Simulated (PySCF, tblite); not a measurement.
**C₃H₁₁BO, a complex of two parts: infrared bands, NMR shifts and interaction energy**

Wanted: the infrared bands, NMR shifts and interaction energy for `CB(C)C` with `O`.

Programs: tblite 0.8.0 and PySCF 2.14.0. All values are calculated, for the isolated system unless a continuum is named. Atoms count from 0, parts from 1.

## 1. Starting point

16 atoms, charge 0, multiplicity 1; geometry: rigid parts in contact. Parts: 1 = atoms 0–12, `CB(C)C`, charge 0; 2 = atoms 13–15, `O`, charge 0.

## 2. Bringing the parts together with GFN2-xTB

The job: settings as JSON, then the geometry in Å.

```
{"job": {"kind": "dock", "xc": "GFN2-xTB", "basis": "xTB"}, "charge": 0, "multiplicity": 1, "parts": [{"atoms": "0-12", "charge": 0, "multiplicity": 1}, {"atoms": "13-15", "charge": 0, "multiplicity": 1}]}
C      0.074444    -1.555605    -0.230842
B      0.000331     0.004865    -0.012323
C      1.226316     0.761314     0.631766
C     -1.301359     0.799004    -0.416274
H      0.815484    -2.053841     0.390082
H     -0.882779    -2.052200    -0.084543
H      0.356001    -1.745223    -1.267747
H      1.192753     1.842832     0.525366
H      1.254317     0.545745     1.700418
H      2.178479     0.413144     0.235358
H     -1.853100     1.056075     0.488939
H     -1.982843     0.239561    -1.052966
H     -1.078044     1.744331    -0.907234
O      0.406493     0.647081    -2.967635
H     -0.446667     0.617653    -2.530283
H      1.069432     0.420618    -2.312448
```

Method: GFN2-xTB search for minima from random contacts, gas phase.

Command:

```
OMP_NUM_THREADS=1 python cluster_run.py task.json out
```

This one command runs all jobs of the session in turn.

Log:

```text
step      E/eV     max force
  0    -470.78399    0.232
  1    -470.78554    0.149
  2    -470.78978    0.170
  3    -470.79160    0.172
  4    -470.79408    0.159
  5    -470.79712    0.197
  6    -470.80222    0.221
  7    -470.80832    0.265
  8    -470.81295    0.188
  9    -470.81533    0.151
 10    -470.81713    0.130
 11    -470.81921    0.181
 12    -470.82141    0.184
 13    -470.82332    0.127
 14    -470.82460    0.096
 15    -470.82556    0.107
 16    -470.82632    0.097
 17    -470.82680    0.082
 18    -470.82701    0.036
 19    -470.82713    0.032
 20    -470.82730    0.036
 21    -470.82746    0.035
 22    -470.82764    0.032
 23    -470.82781    0.036
 24    -470.82801    0.039
 25    -470.82825    0.044
 26    -470.82847    0.044
 27    -470.82866    0.034
 28    -470.82886    0.044
 29    -470.82921    0.060
 30    -470.82979    0.086
 31    -470.83041    0.080
 32    -470.83074    0.046
 33    -470.83090    0.035
 34    -470.83101    0.047
 35    -470.83116    0.047
 36    -470.83135    0.035
 37    -470.83167    0.031
 38    -470.83180    0.033
 39    -470.83206    0.052
 40    -470.83232    0.050
 41    -470.83274    0.039
 42    -470.83318    0.054
 43    -470.83373    0.061
 44    -470.83430    0.062
 45    -470.83483    0.065
 46    -470.83521    0.072
 47    -470.83559    0.064
 48    -470.83586    0.040
 49    -470.83608    0.023
 50    -470.83612    0.025
 51    -470.83618    0.027
 52    -470.83624    0.025
 53    -470.83632    0.020
 54    -470.83638    0.026
 55    -470.83645    0.034
 56    -470.83654    0.036
 57    -470.83663    0.033
 58    -470.83672    0.030
 59    -470.83684    0.032
 60    -470.83703    0.034
 61    -470.83732    0.035
 62    -470.83762    0.034
 63    -470.83781    0.023
 64    -470.83789    0.016
 65    -470.83793    0.012

distinct minima (kcal/mol above the one taken): 0.00 0.50 2.31
by PBE0-D3(BJ)/def2-SVP single points: 0.00 3.31 3.67
binding energy -3.298 kcal/mol
```

Relaxation path: (not every step is listed)

| step | energy from step 0 (eV) | largest force (eV/Å) |
| --- | --- | --- |
| 0 | 0.0000 | 0.2318 |
| 2 | -0.0058 | 0.1704 |
| 4 | -0.0101 | 0.1594 |
| 6 | -0.0182 | 0.2208 |
| 8 | -0.0290 | 0.1877 |
| 10 | -0.0331 | 0.1298 |
| 12 | -0.0374 | 0.1833 |
| 14 | -0.0406 | 0.0958 |
| 16 | -0.0423 | 0.0971 |
| 20 | -0.0433 | 0.0364 |
| 24 | -0.0440 | 0.0387 |
| 28 | -0.0449 | 0.0446 |
| 32 | -0.0467 | 0.0459 |
| 36 | -0.0474 | 0.0356 |
| 40 | -0.0483 | 0.0493 |
| 44 | -0.0503 | 0.0621 |
| 48 | -0.0519 | 0.0408 |
| 52 | -0.0522 | 0.0247 |
| 56 | -0.0525 | 0.0362 |
| 58 | -0.0527 | 0.0300 |
| 60 | -0.0530 | 0.0338 |
| 62 | -0.0536 | 0.0334 |
| 64 | -0.0539 | 0.0162 |
| 65 | -0.0539 | 0.0116 |

Close pairs (by a distance rule), those that changed most:

| bond | before (Å) | after (Å) | change (Å) |
| --- | --- | --- | --- |
| B1–C3 | 1.577 | 1.580 | +0.002 |
| B1–C2 | 1.578 | 1.580 | +0.002 |
| C0–B1 | 1.577 | 1.576 | -0.001 |
| C2–H7 | 1.087 | 1.088 | +0.001 |
| C3–H11 | 1.088 | 1.088 | +0.001 |
| O13–H15 | 0.959 | 0.960 | +0.000 |
| C2–H8 | 1.091 | 1.091 | +0.000 |
| C3–H12 | 1.088 | 1.089 | +0.000 |

Contacts between the parts in the structure taken on (a selection, picked against the atoms' radii; other short pairs can be missing):

| atoms | distance (Å) | kind (by distance and angle) | angle (°) |
| --- | --- | --- | --- |
| B1···H15 | 2.59 | inside the van der Waals sum | – |

Minima and a leading contact of each: 0.00 kcal/mol, B1···H15 2.59 Å (inside the van der Waals sum); 0.50 kcal/mol, B1···H15 2.32 Å (inside the van der Waals sum); 2.31 kcal/mol, H9···O13 2.55 Å (inside the van der Waals sum).

## 3. Infrared spectrum: GFN2-xTB

The job: settings as JSON, then the geometry in Å.

```
{"job": {"kind": "ir", "xc": "GFN2-xTB", "basis": "xTB"}, "charge": 0, "multiplicity": 1, "parts": [{"atoms": "0-12", "charge": 0, "multiplicity": 1}, {"atoms": "13-15", "charge": 0, "multiplicity": 1}]}
C      0.006040    -1.561830    -0.241270
B     -0.052873    -0.001937    -0.024400
C      1.224904     0.769601     0.492321
C     -1.396453     0.788429    -0.280236
H      0.773377    -2.055045     0.350977
H     -0.942474    -2.058987    -0.050137
H      0.248646    -1.763921    -1.285821
H      1.231194     1.832692     0.259380
H      1.254325     0.693128     1.580246
H      2.160042     0.335651     0.142511
H     -1.913168     0.887666     0.675701
H     -2.091104     0.282887    -0.948573
H     -1.247166     1.803668    -0.644283
O      0.736077     0.524683    -2.963204
H     -0.189161     0.489810    -2.711764
H      1.227053     0.718858    -2.161815
```

With the program's defaults for keys left out, this is: GFN2-xTB harmonic vibrations, gas phase.

Log:

```text
mode    cm-1     km/mol
  1      57.1      2.74
  2      63.2      9.19
  3      81.5      1.47
  4      87.9     14.91
  5      98.5      4.09
  6     121.5     57.18
  7     126.1     33.34
  8     165.0      6.55
  9     232.7    268.95
 10     293.9      0.01
 11     297.4      0.60
 12     320.6      1.48
 13     676.3      1.70
 14     698.7      1.25
 15     739.2      1.51
 16     854.3      0.22
 17     876.4     50.48
 18     883.5      1.06
 19     914.3    185.52
 20    1170.2    192.74
 21    1178.4    201.87
 22    1388.0     44.43
 23    1389.2     44.76
 24    1398.2      2.66
 25    1481.9      1.51
 26    1489.4      0.11
 27    1492.7      0.69
 28    1493.8      3.36
 29    1496.4      4.83
 30    1503.8      0.76
 31    1543.5    170.20
 32    2991.6      1.57
 33    2992.4      0.36
 34    2996.3     65.81
 35    3016.7     10.70
 36    3021.9     49.28
 37    3024.1     14.98
 38    3027.0     38.48
 39    3031.5     65.67
 40    3036.0     33.79
 41    3638.7     23.75
 42    3644.7     16.25
```

The strongest bands and the atoms that carry them:

| cm⁻¹ | km/mol | atoms |
| --- | --- | --- |
| 233 | 268.9 | H15 50 %, H14 36 % |
| 914 | 185.5 | B1 24 %, H9 12 % |
| 1170 | 192.7 | B1 64 % |
| 1178 | 201.9 | B1 64 % |
| 1544 | 170.2 | H15 46 %, H14 46 % |
| 2996 | 65.8 | H8 40 %, H6 24 %, H10 21 % |

Strongest bands of the parts alone (cm⁻¹, km/mol): part 1: 914 (188), 1176 (203), 1177 (193); part 2: 1539 (133), 3644 (7), 3652 (17).

On forming the cluster at 298.15 K and 1 atm (harmonic, kcal/mol): zero-point energy +1.23, all enthalpy terms beyond the electronic energy +1.32, −TΔS +8.04.

## 4. Shielding tensors: PBE0/pcSseg-1

The job, as its differences from that of step 3:

```diff
@@ -1,2 +1,2 @@
-{"job": {"kind": "ir", "xc": "GFN2-xTB", "basis": "xTB"}, "charge": 0, "multiplicity": 1, "parts": [{"atoms": "0-12", "charge": 0, "multiplicity": 1}, {"atoms": "13-15", "charge": 0, "multiplicity": 1}]}
+{"job": {"kind": "nmr", "xc": "PBE0", "basis": "pcSseg-1"}, "charge": 0, "multiplicity": 1, "parts": [{"atoms": "0-12", "charge": 0, "multiplicity": 1}, {"atoms": "13-15", "charge": 0, "multiplicity": 1}]}
 C      0.006040    -1.561830    -0.241270
```

Method: GIAO PBE0/pcSseg-1 NMR shielding, non-relativistic, gas phase.

Log:

```text
coarse grid: 12256 points
cycle   1  E = -220.5603221877  dE =  9.549e-02  |g| = 7.990e-01  |ddm| = 3.161e+00
cycle   2  E = -220.4942016076  dE =  6.612e-02  |g| = 1.008e+00  |ddm| = 1.581e+00
cycle   3  E = -220.6925728262  dE = -1.984e-01  |g| = 8.809e-02  |ddm| = 9.763e-01
cycle   4  E = -220.6939953770  dE = -1.423e-03  |g| = 2.573e-02  |ddm| = 8.211e-02
cycle   5  E = -220.6941457255  dE = -1.503e-04  |g| = 2.908e-03  |ddm| = 2.555e-02
cycle   6  E = -220.6941473409  dE = -1.615e-06  |g| = 7.655e-04  |ddm| = 3.683e-03
final grid: 115136 points
cycle   7  E = -220.7297946313  dE = -3.920e-05  |g| = 8.878e-03  |ddm| = 2.845e-02
cycle   8  E = -220.7297894133  dE =  5.218e-06  |g| = 1.014e-02  |ddm| = 1.563e-02
cycle   9  E = -220.7298140172  dE = -2.460e-05  |g| = 7.774e-04  |ddm| = 8.709e-03
cycle  10  E = -220.7298141200  dE = -1.028e-07  |g| = 1.260e-04  |ddm| = 7.338e-04
cycle  11  E = -220.7298141229  dE = -2.886e-09  |g| = 2.388e-05  |ddm| = 1.174e-04
cycle  12  E = -220.7298141231  dE = -1.465e-10  |g| = 5.128e-06  |ddm| = 3.156e-05
converged SCF energy = -220.7298141231

GIAO shielding tensors (ppm)
atom      isotropic    diamagn.    paramagn.     s11        s22        s33       span
  0 C      170.405     254.229     -83.824    149.692    172.346    189.177     39.485
  1 B       10.818     190.235    -179.417    -48.225    -43.238    123.918    172.143
  2 C      170.446     254.103     -83.656    151.577    172.576    187.185     35.608
  3 C      169.883     254.136     -84.253    151.180    172.159    186.310     35.130
  4 H       30.689      32.166      -1.477     26.893     29.709     35.464      8.571
  5 H       30.730      31.995      -1.264     26.915     29.648     35.629      8.713
  6 H       30.671      31.589      -0.919     27.525     28.633     35.854      8.329
  7 H       30.681      32.307      -1.626     27.653     29.429     34.961      7.308
  8 H       30.920      31.154      -0.234     27.087     28.801     36.873      9.786
  9 H       30.586      32.145      -1.559     27.931     29.214     34.612      6.681
 10 H       30.942      31.133      -0.191     27.138     28.863     36.825      9.687
 11 H       30.662      32.321      -1.660     27.910     29.364     34.711      6.801
 12 H       30.710      32.319      -1.609     27.997     29.242     34.892      6.895
 13 O      310.508     386.322     -75.814    280.965    320.546    330.013     49.048
 14 H       31.378      33.332      -1.954     23.016     28.619     42.498     19.482
 15 H       31.581      33.710      -2.129     22.849     28.037     43.856     21.007

== part 1 alone, relaxed ==
coarse grid: 9928 points
cycle   1  E = -144.3058889714  dE =  7.838e-02  |g| = 5.023e-01  |ddm| = 2.866e+00
cycle   2  E = -144.2971128395  dE =  8.776e-03  |g| = 5.351e-01  |ddm| = 8.771e-01
cycle   3  E = -144.3733092570  dE = -7.620e-02  |g| = 1.217e-02  |ddm| = 4.734e-01
cycle   4  E = -144.3733368463  dE = -2.759e-05  |g| = 8.748e-03  |ddm| = 2.297e-02
cycle   5  E = -144.3733587341  dE = -2.189e-05  |g| = 3.566e-04  |ddm| = 8.651e-03
cycle   6  E = -144.3733587747  dE = -4.059e-08  |g| = 1.034e-04  |ddm| = 4.986e-04
final grid: 93184 points
cycle   7  E = -144.3931350067  dE = -2.619e-05  |g| = 7.772e-03  |ddm| = 1.904e-02
cycle   8  E = -144.3931325402  dE =  2.466e-06  |g| = 8.378e-03  |ddm| = 1.239e-02
cycle   9  E = -144.3931504792  dE = -1.794e-05  |g| = 9.150e-05  |ddm| = 6.612e-03
cycle  10  E = -144.3931504806  dE = -1.335e-09  |g| = 6.512e-05  |ddm| = 1.590e-04
cycle  11  E = -144.3931504818  dE = -1.219e-09  |g| = 4.417e-06  |ddm| = 6.841e-05
cycle  12  E = -144.3931504818  dE = -6.537e-12  |g| = 1.096e-06  |ddm| = 6.234e-06
converged SCF energy = -144.3931504818

GIAO shielding tensors (ppm)
atom      isotropic    diamagn.    paramagn.     s11        s22        s33       span
  0 C      170.491     252.581     -82.090    151.901    172.329    187.243     35.342
  1 B       10.142     187.217    -177.075    -46.495    -44.750    121.670    168.165
  2 C      171.027     252.554     -81.527    151.595    174.136    187.351     35.756
  3 C      170.380     252.513     -82.133    151.793    172.062    187.285     35.492
  4 H       30.717      31.275      -0.558     26.994     29.886     35.270      8.275
  5 H       30.689      31.076      -0.388     26.976     29.676     35.415      8.439
  6 H       31.095      30.377       0.718     27.450     29.353     36.483      9.033
  7 H       30.723      31.341      -0.618     26.954     29.813     35.402      8.448
  8 H       31.089      30.510       0.578     27.436     29.370     36.460      9.024
  9 H       30.691      30.907      -0.216     26.966     29.706     35.399      8.433
 10 H       30.978      30.427       0.551     27.444     29.300     36.188      8.744
 11 H       30.668      31.290      -0.621     26.980     29.839     35.187      8.207
 12 H       30.713      30.922      -0.209     26.850     29.596     35.693      8.843

== part 2 alone, relaxed ==
coarse grid: 2328 points
cycle   1  E = -76.2434218217  dE = -2.793e-03  |g| = 6.485e-01  |ddm| = 1.204e+00
cycle   2  E = -76.1930740456  dE =  5.035e-02  |g| = 8.513e-01  |ddm| = 7.416e-01
cycle   3  E = -76.3169836500  dE = -1.239e-01  |g| = 2.341e-02  |ddm| = 4.312e-01
cycle   4  E = -76.3170731839  dE = -8.953e-05  |g| = 2.852e-03  |ddm| = 1.038e-02
cycle   5  E = -76.3170743421  dE = -1.158e-06  |g| = 3.159e-04  |ddm| = 1.258e-03
final grid: 21952 points
cycle   6  E = -76.3318735151  dE = -7.151e-06  |g| = 2.965e-03  |ddm| = 6.092e-03
cycle   7  E = -76.3318725812  dE =  9.339e-07  |g| = 3.764e-03  |ddm| = 3.074e-03
cycle   8  E = -76.3318748481  dE = -2.267e-06  |g| = 9.242e-05  |ddm| = 1.756e-03
cycle   9  E = -76.3318748496  dE = -1.554e-09  |g| = 5.285e-06  |ddm| = 5.410e-05
cycle  10  E = -76.3318748496  dE = -5.841e-12  |g| = 7.203e-07  |ddm| = 3.895e-06
converged SCF energy = -76.3318748496

GIAO shielding tensors (ppm)
atom      isotropic    diamagn.    paramagn.     s11        s22        s33       span
  0 O      336.104     384.128     -48.024    311.433    340.244    356.634     45.201
  1 H       30.862      30.795       0.067     23.647     25.080     43.859     20.212
  2 H       30.861      30.794       0.067     23.647     25.079     43.858     20.212
```

Wall time 20 s (1 thread of Arm Neoverse V1, shared host); peak memory 0.69 GiB.

Shifts follow as δ = σ(reference) − σ, with reference shieldings (ppm) from runs at the same level and on the same kind of geometry: 1H TMS 31.72, 13C TMS 186.9, 17O H2O 336.1, 11B BF3·OEt2 100.1. The references are single molecules in the gas phase, so shifts against H2O, NH3, PH3, H3PO4 or CFCl3 are not on the usual liquid scales and can be off by tens of ppm.

| atoms | environment | σ (ppm) | δ (ppm) |
| --- | --- | --- | --- |
| C3 | carbon bonded to B, 3 H | 169.9 | 17.0 |
| C0 | carbon bonded to B, 3 H | 170.4 | 16.5 |
| C2 | carbon bonded to B, 3 H | 170.4 | 16.5 |
| H9 | hydrogen on a carbon bonded to B | 30.59 | 1.13 |
| H11 | hydrogen on a carbon bonded to B | 30.66 | 1.06 |
| H6 | hydrogen on a carbon bonded to B | 30.67 | 1.05 |
| H7 | hydrogen on a carbon bonded to B | 30.68 | 1.04 |
| H4 | hydrogen on a carbon bonded to B | 30.69 | 1.03 |
| H12 | hydrogen on a carbon bonded to B | 30.71 | 1.01 |
| H5 | hydrogen on a carbon bonded to B | 30.73 | 0.99 |
| H8 | hydrogen on a carbon bonded to B | 30.92 | 0.80 |
| H10 | hydrogen on a carbon bonded to B | 30.94 | 0.77 |
| H14 | hydrogen on an oxygen | 31.38 | 0.34 |
| H15 | hydrogen on an oxygen | 31.58 | 0.14 |
| B1 | boron bonded to 3 C | 10.8 | 89.2 |
| O13 | oxygen bonded to 2 H | 310.5 | 25.6 |

The run also stored atomic charges by several schemes (e):

| atoms | Mulliken | IAO | Hirshfeld | ESP fit |
| --- | --- | --- | --- | --- |
| C0 | -0.48 | -0.58 | -0.20 | -0.67 |
| B1 | 0.23 | 0.34 | 0.21 | 0.74 |
| C2 | -0.51 | -0.58 | -0.20 | -0.76 |
| C3 | -0.50 | -0.58 | -0.20 | -0.70 |
| O13 | -0.42 | -0.70 | -0.31 | -0.75 |

Mayer bond orders: C0–B1 1.06, B1–C2 1.06, B1–C3 1.06.

What binding changes (parts relaxed alone, same level, their own basis):

| atom | σ alone (ppm) | σ in the cluster | shift on binding (ppm) |
| --- | --- | --- | --- |
| O13 | 336.10 | 310.51 | +25.60 |
| B1 | 10.14 | 10.82 | -0.68 |
| C2 | 171.03 | 170.45 | +0.58 |
| C3 | 170.38 | 169.88 | +0.50 |
| H9 | 30.69 | 30.59 | +0.10 |
| H15 | 30.86 | 31.58 | -0.72 |
| H14 | 30.86 | 31.38 | -0.52 |
| H6 | 31.09 | 30.67 | +0.42 |
| H8 | 31.09 | 30.92 | +0.17 |

(Part 1 of 3 ends here.)
